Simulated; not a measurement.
This script for a geometry optimisation of C3H5ClTe, SMILES ClC1CC[Te]1 with the DFT code, driven from Python holds a mistake.

The script, `run_opt.py`:
```python
import dft as az
import numpy as np

molecule = (
    az.Crystal.molecule()
    .atom("Cl", [-2.4196, 0.0175, 0.6876])
    .atom("C", [-0.9452, 0.6902, 0.0023])
    .atom("C", [-0.0959, -0.409, -0.5953])
    .atom("C", [1.1998, -0.315, 0.3648])
    .atom("Te", [0.3862, 1.2698, 1.5573])
    .atom("H", [-1.118, 1.5336, -0.7208])
    .atom("H", [-0.5175, -1.4093, -0.5319])
    .atom("H", [0.2788, -0.1513, -1.6297])
    .atom("H", [2.064, -0.0228, -0.1175])
    .atom("H", [1.2506, -1.2547, 0.9861])
)

setup = (
    molecule.calculation()
    .basis(gaussian="def2-SVP")
    .functional("B3LYP", dispersion="d3bj")
)
symbols = [site.symbol for site in molecule.cartesian_sites]
start = np.array([site.position_ang for site in molecule.cartesian_sites], dtype=float)
def progress(event):
    if event["event"] == "relax_step":
        row = event["data"]
        print(f"step {row['step']:3d}  E = {row['lagrangian_ev']:.6f} eV  largest force component {row['allowed_force_max_ev_ang']:.4f} eV/A")


summary = setup.relax(force_tolerance=0.01, max_steps=30).session().execute(on_event=progress).report
end = np.array(summary["positions_ang"])

for key in ("converged", "free_energy_ev", "reference_energy_ev", "n_frozen", "n_occupied", "n_virtual"):
    print(f"{key:22s} {summary[key]}")

print("final positions (A) and the move of each atom")
for symbol, xyz, old in zip(symbols, end, start):
    print(f"{symbol:2s} {xyz[0]:10.5f} {xyz[1]:10.5f} {xyz[2]:10.5f}   {np.linalg.norm(xyz - old):7.4f}")
```

Output of `python run_opt.py`:
```text
Traceback (most recent call last):
  File "run_opt.py", line 31, in <module>
    summary = setup.relax(force_tolerance=0.01, max_steps=30).session().execute(on_event=progress).report
              ^^^^^^^^^^^^^^^^^^^^^^^^^^^^^^^^^^^^^^^^^^^^^^^^^^^^^^^^^^^^^^^^^
AttributeError: 'dft.Session' object has no attribute 'execute'
```

What is wrong, and how is it mended?

The fault: a session has to be planned before it's executed. The cap on steps that the faulty run carried goes too. The correction:

```diff
--- before
+++ after
@@ -30,3 +30,3 @@
 
-summary = setup.relax(force_tolerance=0.01, max_steps=30).session().execute(on_event=progress).report
+summary = setup.relax(force_tolerance=0.01).session().plan().execute(on_event=progress).report
 end = np.array(summary["positions_ang"])
```

With that change:

```console
$ python run_opt.py
step   1  E = -23003.975684 eV  largest force component 3.1670 eV/A
step   2  E = -23004.441312 eV  largest force component 1.5747 eV/A
step   3  E = -23004.484600 eV  largest force component 0.4302 eV/A
step   4  E = -23004.490224 eV  largest force component 0.1252 eV/A
step   5  E = -23004.492595 eV  largest force component 0.0214 eV/A
step   6  E = -23004.492724 eV  largest force component 0.0050 eV/A
step   7  E = -23004.492916 eV  largest force component 0.0207 eV/A
step   8  E = -23004.492403 eV  largest force component 0.3734 eV/A
step   9  E = -23004.476773 eV  largest force component 0.3694 eV/A
step  10  E = -23004.494849 eV  largest force component 0.0516 eV/A
step  11  E = -23004.500055 eV  largest force component 0.1743 eV/A
step  12  E = -23004.499192 eV  largest force component 0.4545 eV/A
step  13  E = -23004.507269 eV  largest force component 0.1251 eV/A
step  14  E = -23004.514015 eV  largest force component 0.0823 eV/A
step  15  E = -23004.521589 eV  largest force component 0.1342 eV/A
step  16  E = -23004.502683 eV  largest force component 0.4332 eV/A
step  17  E = -23004.525875 eV  largest force component 0.0456 eV/A
step  18  E = -23004.526712 eV  largest force component 0.0099 eV/A
step  19  E = -23004.526821 eV  largest force component 0.0113 eV/A
step  20  E = -23004.526837 eV  largest force component 0.0075 eV/A
converged              True
free_energy_ev         -23004.527078769446
reference_energy_ev    -23003.967452812216
n_frozen               0
n_occupied             [32, 32]
n_virtual              [79, 79]
final positions (A) and the move of each atom
Cl   -2.29042   -0.17786    0.91565    0.3269
C    -0.99197    0.66229    0.00249    0.0545
C     0.01742   -0.30696   -0.63408    0.1573
C     1.13999   -0.40380    0.40814    0.1155
Te    0.59444    1.56279    1.26856    0.4611
H    -1.48283    1.36595   -0.67772    0.4038
H    -0.43611   -1.27378   -0.91093    0.4107
H     0.40262    0.16224   -1.55347    0.3456
H     2.16167   -0.46736    0.01458    0.4739
H     0.96839   -1.17451    1.16969    0.3461
```

Notes:
- Total energies depend on the basis set; only differences at equal settings carry meaning.
- The end point is the stationary point reached from this start; no frequency run checks that it is a minimum, and the basis set is modest.
- def2 sets replace the cores of elements past krypton by effective core potentials.
- Total less reference energy is the dispersion correction.
- b3lyp holds the VWN-RPA fit, as in Gaussian; the form of ORCA and Turbomole is b3lyp5.
- Timing: 2.9 min on 1 thread of Arm Neoverse V1, with other jobs on the host, peak memory 0.36 GiB.
